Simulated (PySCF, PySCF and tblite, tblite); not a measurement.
# C₆H₁₀F₄: conformers and averaged spectra, part 4 of 4

PySCF and tblite. Atoms count from 0. The steps go on from the part before.

## Step 15: Shieldings, conformer 9: PBE0/6-31G*

What the job is given:

```
{"job": {"xc": "PBE0", "basis": "6-31G*", "kind": "nmr", "pop": false}, "charge": 0, "multiplicity": 1}
F     -4.107498     0.488238    -0.206353
C     -2.873453     0.166334    -0.717408
C     -1.821754     0.214800     0.381658
C     -0.445058    -0.166218    -0.155682
C      0.613248    -0.100611     0.944877
C      1.984382    -0.614760     0.499892
C      2.642287     0.264315    -0.546504
F      2.597255     1.567865    -0.236232
F      2.091793     0.144773    -1.764799
F      3.942047    -0.044350    -0.697041
H     -2.963656    -0.837758    -1.145013
H     -2.662275     0.890305    -1.511058
H     -1.794239     1.223353     0.798551
H     -2.116461    -0.469676     1.179900
H     -0.181579     0.510778    -0.969026
H     -0.482424    -1.178732    -0.564006
H      0.288063    -0.711407     1.789007
H      0.711970     0.927964     1.296745
H      1.906634    -1.618279     0.077160
H      2.665570    -0.646255     1.352651
```

What it wrote:

```text
coarse grid: 17064 points
cycle   1  E = -633.2215034275  dE =  1.247e+00  |g| = 1.004e+00  |ddm| = 3.885e+00
cycle   2  E = -633.0807108892  dE =  1.408e-01  |g| = 1.404e+00  |ddm| = 1.529e+00
cycle   3  E = -633.4003972285  dE = -3.197e-01  |g| = 7.794e-02  |ddm| = 8.902e-01
cycle   4  E = -633.4015859662  dE = -1.189e-03  |g| = 3.371e-02  |ddm| = 9.740e-02
cycle   5  E = -633.4018567888  dE = -2.708e-04  |g| = 4.803e-03  |ddm| = 3.402e-02
cycle   6  E = -633.4018615404  dE = -4.752e-06  |g| = 1.744e-03  |ddm| = 6.033e-03
final grid: 167384 points
cycle   7  E = -633.3764147542  dE = -5.377e-05  |g| = 1.162e-02  |ddm| = 2.757e-02
cycle   8  E = -633.3763975677  dE =  1.719e-05  |g| = 1.533e-02  |ddm| = 2.279e-02
cycle   9  E = -633.3764448995  dE = -4.733e-05  |g| = 1.053e-03  |ddm| = 1.233e-02
cycle  10  E = -633.3764451148  dE = -2.153e-07  |g| = 2.287e-04  |ddm| = 1.052e-03
cycle  11  E = -633.3764451239  dE = -9.116e-09  |g| = 5.998e-05  |ddm| = 2.170e-04
cycle  12  E = -633.3764451247  dE = -7.262e-10  |g| = 1.974e-05  |ddm| = 6.683e-05
converged SCF energy = -633.3764451247

GIAO shielding tensors (ppm)
atom      isotropic    diamagn.    paramagn.     s11        s22        s33       span
  0 F      423.262     463.530     -40.269    391.786    415.062    462.938     71.152
  1 C      115.130     245.325    -130.195     77.164     98.973    169.252     92.089
  2 C      162.440     244.307     -81.867    140.810    163.213    183.296     42.487
  3 C      171.727     247.531     -75.804    158.736    172.675    183.770     25.034
  4 C      170.007     246.535     -76.528    158.413    167.481    184.128     25.715
  5 C      160.891     248.505     -87.614    148.696    159.780    174.198     25.502
  6 C       68.222     240.532    -172.311     64.779     67.153     72.733      7.954
  7 F      285.385     475.494    -190.108    202.486    298.768    354.902    152.417
  8 F      271.003     478.008    -207.006    193.000    273.582    346.426    153.425
  9 F      268.826     465.599    -196.773    186.951    264.067    355.460    168.510
 10 H       27.705      28.996      -1.291     22.915     29.915     30.284      7.369
 11 H       27.668      29.052      -1.384     22.903     29.784     30.316      7.412
 12 H       30.505      30.587      -0.082     26.386     30.787     34.341      7.955
 13 H       30.598      30.532       0.066     26.532     30.598     34.665      8.133
 14 H       30.654      33.318      -2.665     24.434     32.389     35.137     10.704
 15 H       31.342      33.008      -1.666     26.309     32.398     35.320      9.011
 16 H       30.929      31.650      -0.721     25.451     31.172     36.165     10.714
 17 H       30.448      31.982      -1.534     26.115     30.818     34.409      8.294
 18 H       30.436      29.974       0.462     26.999     29.907     34.401      7.402
 19 H       30.230      28.361       1.868     25.379     29.832     35.478     10.099
```

Run time: 25 s. Hardware: 1 thread of Arm Neoverse V1, shared host; peak memory 0.78 GiB.

This run: HOMO -8.85 eV, LUMO 2.42 eV; dipole 1.84 D.

## Step 16: Shieldings, conformer 10: PBE0/6-31G*

What the job is given:

```
{"job": {"xc": "PBE0", "basis": "6-31G*", "kind": "nmr", "pop": false}, "charge": 0, "multiplicity": 1}
F      2.080245    -0.494868     1.573948
C      2.665682    -0.246754     0.355440
C      1.950603     0.876619    -0.383980
C      0.626583     0.452145    -1.020652
C     -0.439191     0.088267     0.011135
C     -1.769182    -0.237681    -0.669075
C     -2.831751    -0.596802     0.347337
F     -2.510881    -1.678839     1.070600
F     -4.012314    -0.870133    -0.237283
F     -3.066329     0.393100     1.221530
H      3.705268     0.022827     0.568313
H      2.633049    -1.186820    -0.205085
H      1.777053     1.695201     0.316794
H      2.621689     1.234889    -1.166201
H      0.801751    -0.400354    -1.681061
H      0.259919     1.277558    -1.634987
H     -0.580868     0.924655     0.698447
H     -0.116501    -0.772490     0.597326
H     -1.662965    -1.088530    -1.344965
H     -2.137008     0.618688    -1.238049
```

What it wrote:

```text
coarse grid: 17064 points
cycle   1  E = -633.2212919660  dE =  1.252e+00  |g| = 1.009e+00  |ddm| = 3.886e+00
cycle   2  E = -633.0717598001  dE =  1.495e-01  |g| = 1.423e+00  |ddm| = 1.549e+00
cycle   3  E = -633.4030852598  dE = -3.313e-01  |g| = 7.245e-02  |ddm| = 9.087e-01
cycle   4  E = -633.4040705424  dE = -9.853e-04  |g| = 3.427e-02  |ddm| = 9.227e-02
cycle   5  E = -633.4043517805  dE = -2.812e-04  |g| = 4.893e-03  |ddm| = 3.405e-02
cycle   6  E = -633.4043567581  dE = -4.978e-06  |g| = 1.422e-03  |ddm| = 6.027e-03
final grid: 167384 points
cycle   7  E = -633.3770176772  dE = -5.208e-05  |g| = 1.136e-02  |ddm| = 2.913e-02
cycle   8  E = -633.3770023054  dE =  1.537e-05  |g| = 1.480e-02  |ddm| = 2.173e-02
cycle   9  E = -633.3770462854  dE = -4.398e-05  |g| = 9.556e-04  |ddm| = 1.150e-02
cycle  10  E = -633.3770464551  dE = -1.698e-07  |g| = 2.598e-04  |ddm| = 9.615e-04
cycle  11  E = -633.3770464674  dE = -1.229e-08  |g| = 5.524e-05  |ddm| = 2.484e-04
cycle  12  E = -633.3770464681  dE = -6.546e-10  |g| = 1.774e-05  |ddm| = 6.797e-05
converged SCF energy = -633.3770464681

GIAO shielding tensors (ppm)
atom      isotropic    diamagn.    paramagn.     s11        s22        s33       span
  0 F      418.138     475.848     -57.710    377.992    412.284    464.139     86.147
  1 C      113.392     236.977    -123.585     80.225    102.694    157.257     77.032
  2 C      164.831     244.306     -79.474    157.523    166.763    170.207     12.685
  3 C      164.461     244.945     -80.484    157.169    158.643    177.570     20.400
  4 C      170.780     248.031     -77.251    156.680    172.043    183.617     26.937
  5 C      158.569     250.203     -91.634    140.059    154.844    180.803     40.744
  6 C       68.288     243.114    -174.825     64.891     66.975     72.999      8.108
  7 F      282.791     475.744    -192.953    201.631    290.595    356.145    154.514
  8 F      273.631     466.199    -192.568    190.176    273.248    357.468    167.292
  9 F      282.978     474.841    -191.863    201.384    291.348    356.203    154.819
 10 H       27.430      26.773       0.657     22.401     27.837     32.052      9.651
 11 H       27.672      28.194      -0.522     24.046     27.619     31.349      7.304
 12 H       30.444      29.739       0.706     27.061     29.300     34.972      7.911
 13 H       30.846      29.245       1.600     25.823     29.655     37.059     11.236
 14 H       30.957      31.771      -0.814     26.738     30.866     35.268      8.530
 15 H       30.762      31.498      -0.736     25.548     31.192     35.547      9.999
 16 H       30.693      33.085      -2.392     25.227     32.757     34.095      8.868
 17 H       30.058      33.040      -2.982     23.349     32.276     34.550     11.201
 18 H       30.482      30.641      -0.159     26.316     31.074     34.054      7.738
 19 H       30.546      30.368       0.177     26.393     31.040     34.204      7.810
```

Wall time 25 s (1 thread of Arm Neoverse V1, shared host); peak memory 0.78 GiB.

This run: HOMO -8.83 eV, LUMO 2.50 eV; dipole 3.73 D.

## Step 17: The ensemble: properties at PBE0/6-31G*

What the job is given:

```
{"job": {"study": "conf", "smiles": "FCCCCCC(F)(F)F", "search": {"seed": 2562, "n_embed": 200, "ff_keep": 26, "window": 3.0, "nmax": 10, "temps": [150, 200, 250, 298.15, 400], "t_ref": 298.15, "order": 0.002}, "level": {"nmr": {"xc": "PBE0", "basis": "6-31G*"}}, "kind": "conf"}, "charge": 0, "multiplicity": 1}
F      3.338060    -0.829863    -1.161067
C      3.193477    -0.083774    -0.015523
C      1.850504     0.631701    -0.014963
C      0.686030    -0.356434     0.023673
C     -0.659804     0.362331     0.007262
C     -1.820388    -0.632745     0.021143
C     -3.152589     0.085515     0.029653
F     -3.304588     0.874474     1.105161
F     -4.188276    -0.769725     0.039380
F     -3.321426     0.872631    -1.043529
H      3.278683    -0.782831     0.822870
H      4.027061     0.625321     0.001972
H      1.815031     1.290944     0.853570
H      1.779393     1.245498    -0.914695
H      0.761291    -0.968377     0.925435
H      0.757514    -1.020604    -0.839526
H     -0.731788     0.984581    -0.887027
H     -0.735910     1.016562     0.878592
H     -1.782265    -1.263887     0.910945
H     -1.795157    -1.270641    -0.864072
```

What it wrote:

```text
conformer  sym    E(xTB)   E(DFT)   G(298.15 K)  weight  dipole/D
    1     C1      0.000    0.000    0.000   0.2916    2.125
    2     C1      0.345    0.545    0.682   0.0921    2.161
    3     C1      0.460    0.469    0.647   0.0979    2.094
    4     C1      0.551    0.339    0.467   0.1326    2.099
    5     C1      0.516    0.470    0.673   0.0936    2.010
    6     Cs      0.453    0.565    0.848   0.0697    1.859
    7     C1      0.741    0.997    1.038   0.0506    1.930
    8     C1      0.790    1.195    1.245   0.0356    1.946
    9     C1      0.803    0.940    1.008   0.0532    1.836
   10     C1      0.673    0.536    0.744   0.0830    3.731

mean shielding (ppm) by class
class atoms           150 K      200 K      250 K   298.15 K      400 K
  0 F  0            428.228    427.834    427.549     427.35    427.074
  1 C  1            115.557    115.554    115.534    115.514    115.481
  2 C  2            163.366    163.514    163.597    163.647    163.707
  3 C  3             168.39    168.614     168.76     168.86    168.997
  4 C  4            170.667    170.764    170.811    170.836    170.863
  5 C  5            159.579    159.704    159.781     159.83    159.894
  6 C  6             68.197      68.18     68.171     68.166     68.161
  7 F  7,8,9         279.49    279.335    279.233    279.165    279.074
  8 H  10,11         27.642     27.642     27.642     27.643     27.643
  9 H  12,13         30.741     30.731     30.723     30.716     30.706
 10 H  14,15         30.763     30.772     30.781     30.788     30.799
 11 H  16,17         30.637     30.629     30.625     30.623     30.621
 12 H  18,19         30.426     30.428     30.428     30.429     30.429
```

Wall time 4.5 min (1 thread of Arm Neoverse V1, shared host). This counts the runs that the step sums up.

The search (ETKDG and KDG, MMFF94s, GFN2-xTB) embedded 200 structures, kept 35 distinct ones after the force field and 18 after xTB; 10 were carried on (window 3.0 kcal/mol at the search's own energies). Energies: PBE0/6-31G* with D3(BJ).

Conformer by conformer (298 K):

| no. | group | mirror pair | ΔE xTB | ΔE DFT | ΔG | weight (%) | μ (D) | F0–C1–C2–C3 (°) | C1–C2–C3–C4 (°) | C2–C3–C4–C5 (°) | C3–C4–C5–C6 (°) | A, B, C (GHz) |
| --- | --- | --- | --- | --- | --- | --- | --- | --- | --- | --- | --- | --- |
| 1 | C1 | yes | 0.00 | 0.00 | 0.00 | 29.2 | 2.12 | 64 | -179 | 179 | 179 | 3.64, 0.39, 0.38 |
| 2 | C1 | yes | 0.34 | 0.55 | 0.68 | 9.2 | 2.16 | -65 | -176 | -67 | -176 | 3.15, 0.43, 0.42 |
| 3 | C1 | yes | 0.46 | 0.47 | 0.65 | 9.8 | 2.09 | 65 | -174 | -68 | -175 | 3.60, 0.41, 0.40 |
| 4 | C1 | yes | 0.55 | 0.34 | 0.47 | 13.3 | 2.10 | -63 | -73 | -178 | 179 | 2.91, 0.46, 0.44 |
| 5 | C1 | yes | 0.52 | 0.47 | 0.67 | 9.4 | 2.01 | 66 | -177 | 176 | 70 | 2.92, 0.49, 0.47 |
| 6 | Cs | no | 0.45 | 0.56 | 0.85 | 7.0 | 1.86 | 180 | -180 | -180 | 180 | 4.21, 0.35, 0.35 |
| 7 | C1 | yes | 0.74 | 1.00 | 1.04 | 5.1 | 1.93 | -178 | -174 | -66 | -175 | 3.19, 0.41, 0.39 |
| 8 | C1 | yes | 0.79 | 1.20 | 1.25 | 3.6 | 1.95 | 173 | 67 | 174 | 179 | 3.16, 0.42, 0.40 |
| 9 | C1 | yes | 0.80 | 0.94 | 1.01 | 5.3 | 1.84 | 179 | 179 | 174 | 67 | 3.37, 0.44, 0.42 |
| 10 | C1 | yes | 0.67 | 0.54 | 0.74 | 8.3 | 3.73 | -77 | 67 | 176 | -180 | 2.60, 0.53, 0.49 |

Energies in kcal/mol. ΔG holds xTB vibrations and rotation, symmetry numbers and mirror pairs.

Weights (%) by temperature:

| no. | 150 K | 200 K | 250 K | 298 K | 400 K |
| --- | --- | --- | --- | --- | --- |
| 1 | 51.9 | 40.2 | 33.4 | 29.2 | 24.0 |
| 4 | 13.0 | 13.6 | 13.5 | 13.3 | 12.6 |
| 3 | 7.5 | 8.9 | 9.5 | 9.8 | 10.0 |
| 5 | 6.6 | 8.1 | 8.9 | 9.4 | 9.8 |
| 2 | 6.1 | 7.8 | 8.7 | 9.2 | 9.8 |
| 10 | 5.6 | 7.1 | 7.9 | 8.3 | 8.7 |

Other ways of weighting, at the same temperature:

| scheme | 1 | 4 | 3 | 5 | 2 | 10 | mean μ (D) |
| --- | --- | --- | --- | --- | --- | --- | --- |
| DFT free energy | 29 | 13 | 10 | 9 | 9 | 8 | 2.19 |
| DFT energy, symmetry counted | 25 | 14 | 11 | 11 | 10 | 10 | 2.23 |
| DFT energy alone | 24 | 13 | 11 | 11 | 10 | 10 | 2.21 |
| xTB energy, symmetry counted | 24 | 9 | 11 | 10 | 13 | 8 | 2.18 |
| xTB free energy | 27 | 9 | 9 | 8 | 12 | 6 | 2.15 |
| lowest conformer only | 100 | 0 | 0 | 0 | 0 | 0 | 2.12 |
| equal weights | 10 | 10 | 10 | 10 | 10 | 10 | 2.18 |
| conformers found from three starts alone | 75 | 0 | 25 | 0 | 0 | 0 | 2.12 |

Shifts against references run at the same level (¹⁹F CFCl3 192.5, ¹H TMS 32.41, ¹³C TMS 196.4 ppm of shielding), by class of atoms, at 298 K:

| atoms | environment | no. 1 | no. 4 | no. 3 | average |
| --- | --- | --- | --- | --- | --- |
| C6 | CF3 carbon | 128.1 | 128.2 | 128.5 | 128.2 |
| C1 | sp3 CH2 bonded to F | 81.2 | 77.4 | 80.9 | 80.9 |
| C5 | sp3 CH2 | 37.2 | 37.1 | 35.4 | 36.6 |
| C2 | sp3 CH2 | 33.7 | 32.0 | 31.5 | 32.7 |
| C3 | sp3 CH2 | 29.0 | 25.1 | 27.0 | 27.5 |
| C4 | sp3 CH2 | 26.3 | 23.6 | 24.9 | 25.6 |
| H10, H11 | hydrogen on an sp3 CH2 bonded to F | 4.77 | 4.80 | 4.74 | 4.77 |
| H18, H19 | hydrogen on an sp3 CH2 | 1.99 | 1.97 | 1.92 | 1.98 |
| H16, H17 | hydrogen on an sp3 CH2 | 1.74 | 1.78 | 1.85 | 1.79 |
| H12, H13 | hydrogen on an sp3 CH2 | 1.65 | 1.71 | 1.55 | 1.70 |
| H14, H15 | hydrogen on an sp3 CH2 | 1.66 | 1.67 | 1.78 | 1.62 |
| F7, F8, F9 | fluorine of a CF3 group | -87.4 | -87.3 | -87.2 | -86.6 |
| F0 | fluorine on an sp3 carbon | -236.4 | -239.5 | -237.1 | -234.8 |

Effective distances for nuclear Overhauser effects, ⟨r⁻⁶⟩^(−1/6) over all pairs of two classes (Å): H10···H12 2.60; H14···H16 2.64; H12···H14 2.65; H16···H18 2.67; H14···H18 2.82; H12···H16 2.83; H10···H14 2.96; H12···H18 3.43.

## Step 18: Summary of results

The summary covers parts 1 to 4.

| quantity | value |
| --- | --- |
| conformers | 10; the first in weight is no. 1 (C1), 29 % at 298 K |
| root-mean-square dipole | 2.25 D |
| averaged ¹³C shifts (PBE0/6-31G*) | 128.2, 80.9, 36.6, 32.7, 27.5, 25.6 ppm |
| averaged ¹H shifts (PBE0/6-31G*) | 4.77, 1.98, 1.79, 1.70, 1.62 ppm |
| averaged ¹⁹F shifts (PBE0/6-31G*) | -86.6, -234.8 ppm |

In words: Conformer 1 leads with 29 % at 298 K, and its share goes from 52 % at 150 K to 24 % at 400 K. Among conformers over 5 %, C3 differs by 7.7 ppm, while the average moves by 0.6 ppm from 150 to 400 K. The search was capped, so conformers may be missing.
